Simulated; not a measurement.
# U-r2SCAN0/STO-3G run of CaF (SMILES [F][Ca])

Aim: the electronic atomisation energy of CaF at U-r2SCAN0/STO-3G, from 3 runs. 

Program for the calculation: unnamed code.

38 further runs of the same task are left out: 2 that didn't finish, 36 set aside as unsound or not needed.

### Step 1. The structure to begin with

CaF has 2 atoms, charge 0, and is taken as a doublet. SMILES: `[F][Ca]`. Geometry: relaxed at PBE0-D4/def2-TZVP.

Bond lengths: F1–Ca2 1.950 Å.

### Step 2. The energy at U-r2SCAN0/STO-3G

run.yaml reads:

```yaml
crystal:
  periodic: [false, false, false]
  atoms:
    - {symbol: F, position_ang: [0.000000, -0.000000, -0.048360]}
    - {symbol: Ca, position_ang: [-0.000000, 0.000000, 1.901310]}
basis:
  gaussian: {orbitals: STO-3G}
magnetization: {spin_polarized: true, initial_magnetization: 1}
hamiltonian: {xc: {name: r2SCAN0}}
accuracy: high
```

The run is started by

```console
$ dft run run.yaml --threads 1 --pin off --max-ram 3480MiB --events-out events.jsonl --progress --plain --runs-dir runs
```

Log:

```text
Warning: RAYON_NUM_THREADS=1 ignored (pool sized by the plan → 1); use --threads N
Functional definition: r2SCAN0
  name "r2SCAN0"
  parameter a = 0.25
  parameter k0 = 0.174
  parameter k1 = 0.065
  parameter a1 = 4.9479
  exchange = (1 - a)*r2scan_x(k0 = k0, k1 = k1, a1 = a1) + a*exact_x
  correlation = r2scan_c
354 factors; integrals over basis functions are off by at most 1.7e-7 eV
mean field evaluation 1: about -20923.1317 eV, gradient 1.2e1 eV
mean field evaluation 2: about -20825.2438 eV, gradient 1.4e2 eV
mean field evaluation 4: about -20924.3311 eV, gradient 1.2e1 eV
mean field evaluation 8: about -20925.5964 eV, gradient 4.9e-1 eV
mean field evaluation 16: about -20925.5991 eV, gradient 5.2e-5 eV
mean field -20925.59910183 eV, -769.0015831116 hartree, gradient 4.4e-8 eV, S^2 0.759473; 0 other end points of the search recorded, 0 dependent functions left out
reference -20925.59910376 eV, -769.0015831827 hartree; 15, 14 occupied and 3, 4 virtual orbitals, 354 factors
Total energy: -20925.59910376 eV, -769.0015831827 hartree
```

Wall time 4.2 s (1 thread of Arm Neoverse V2, shared host); peak memory 0.23 GiB.

### Step 3. The Ca atom at the same level

input.yaml reads:

```yaml
crystal:
  periodic: [false, false, false]
  atoms:
    - {symbol: Ca, position_ang: [0.000000, 0.000000, 0.000000]}
basis:
  gaussian:
    orbitals: STO-3G
hamiltonian:
  xc: {name: r2SCAN0}
accuracy: high
```

Run the same way, it converges to -670.70988 Eh (log not shown).

### Step 4. The F atom

job.yaml reads:

```yaml
crystal:
  periodic: [false, false, false]
  atoms:
    - symbol: F
      position_ang: [0.000000, 0.000000, 0.000000]
basis:
  gaussian: {orbitals: STO-3G}
magnetization: {spin_polarized: true, initial_magnetization: 1}
hamiltonian: {xc: {name: r2SCAN0}}
accuracy: high
```

Run the same way, it converges to -98.26148 Eh (log not shown).

### Step 5. What came out

Level: U-r2SCAN0/STO-3G.

| quantity | value |
| --- | --- |
| molecule: total energy | -769.00158 Eh |
| molecule: ⟨S²⟩ | 0.759 |
| Ca atom: total energy | -670.70988 Eh |
| F atom: total energy | -98.26148 Eh |
| F atom: ⟨S²⟩ | 0.750 |
| electronic atomisation energy | 0.822 eV |

In words: Taking the molecule apart into free atoms costs 0.82 eV (19.0 kcal/mol), before zero-point energy and without spin-orbit coupling. In a minimal basis such a difference can be off by several eV, whatever the method.
